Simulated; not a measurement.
# CrSeS (1T monolayer (Janus) type, one sheet): optics runs under varied settings

Does this optics input for CrSeS (1T monolayer (Janus) type, one sheet) end well? It is run as it stands.

Program: an electronic-structure code. Level of theory: plane waves, PAW; settings as the input shows. These are calculated values, not measurements.

## Step 1: The system as given

The structure is trigonal, space group P3m1 (No. 156). The conventional cell has a = 3.155 Å, b = 3.155 Å, c = 29.810 Å, α = 90.00°, β = 90.00°, γ = 120.00°. Cr (site symmetry 3m) is surrounded by 3 S at 2.28 Å and 3 Se at 2.44 Å. Around S (site symmetry 3m) lie 3 Cr at 2.28 Å. Se (site symmetry 3m) has 3 Cr at 2.44 Å as nearest neighbours.

Structure file:

```cif
data_structure
_symmetry_space_group_name_H-M 'P 1'
_symmetry_Int_Tables_number 1
_cell_length_a 3.1547
_cell_length_b 3.1547
_cell_length_c 29.8098
_cell_angle_alpha 90.000
_cell_angle_beta 90.000
_cell_angle_gamma 120.000
_cell_volume 256.92
loop_
_atom_site_label
_atom_site_type_symbol
_atom_site_fract_x
_atom_site_fract_y
_atom_site_fract_z
_atom_site_occupancy
Cr1 Cr 0.00000 0.00000 0.30461 1
S1 S 0.33333 0.66667 0.35084 1
Se1 Se 0.66667 0.33333 0.25029 1
```

The cell was relaxed beforehand with r2SCAN; those runs aren't shown. No spin polarisation is used; should the compound be magnetic, its bands and low-energy spectrum would differ. The cell holds one sheet and vacuum, and is periodic in the plane alone; ε, where given, is a mean over the whole height of the cell, so ε₂ and ε₁ − 1 scale inversely with that height and aren't the sheet's own values.

For scale, an earlier run with the standard settings (PBE, 9×9×1, gaussian width 0.1 eV, scissors 0 eV) gave tallest peak of ε₂: 24.5 at 0.10 eV.

## Step 2: Try 1

Contents of input.yaml:

```yaml
crystal:
  lattice:
    - [3.1546771765, 0.0, 0.0]
    - [-1.5773385883, 2.7320305755, 0.0]
    - [0.0, 0.0, 29.809797736]
  atoms:
    - { symbol: Cr, position: [0.0, 0.0, 0.3046118956] }
    - { symbol: S, position: [0.3333333333, 0.6666666667, 0.3508381241] }
    - { symbol: Se, position: [0.6666666667, 0.3333333333, 0.250292456] }
  periodic: [true, true, false]
kpoints:
  mp_grid: { grid: [6, 6, 1] }
hamiltonian:
  xc: pbe
scf:
  occupations: { method: fermi_dirac, width: 0.02 }
output:
  optics:
    e_range: [12, 0]
    de: 0.1
    sigma: 0.4
    scissors: 0
    scheme: fermi_dirac
    drude_damping: 0.2
    bands: { spectra_wanted_up_to: 15 }
```

The run is started by

```sh
$ dft run input.yaml --threads 2 --pin off --max-ram 18432MiB --backend cpu --events-out ev --progress --plain --runs-dir out
```

Standard output:

```text
Error: invalid value for `output.optics.e_range`: [12, 0] eV must be finite with min < max
```

Run time: 0.06 s. Hardware: 2 threads of AMD EPYC 7R13 (Zen 3), shared host; peak memory 0.12 GiB.

**Diagnosis.** Refused before any calculation. The photon range runs backwards. Fix: put the lower energy first.

## Step 3: How the runs ended

```tsv
try	settings	ended	fault	time
1	PBE, 6×6×1, fermi-dirac width 0.4 eV, scissors 0 eV	refused	the photon range runs backwards	0.06 s
```

In words: 1 refused. No run passed without a fault or warning, so no result is quoted.
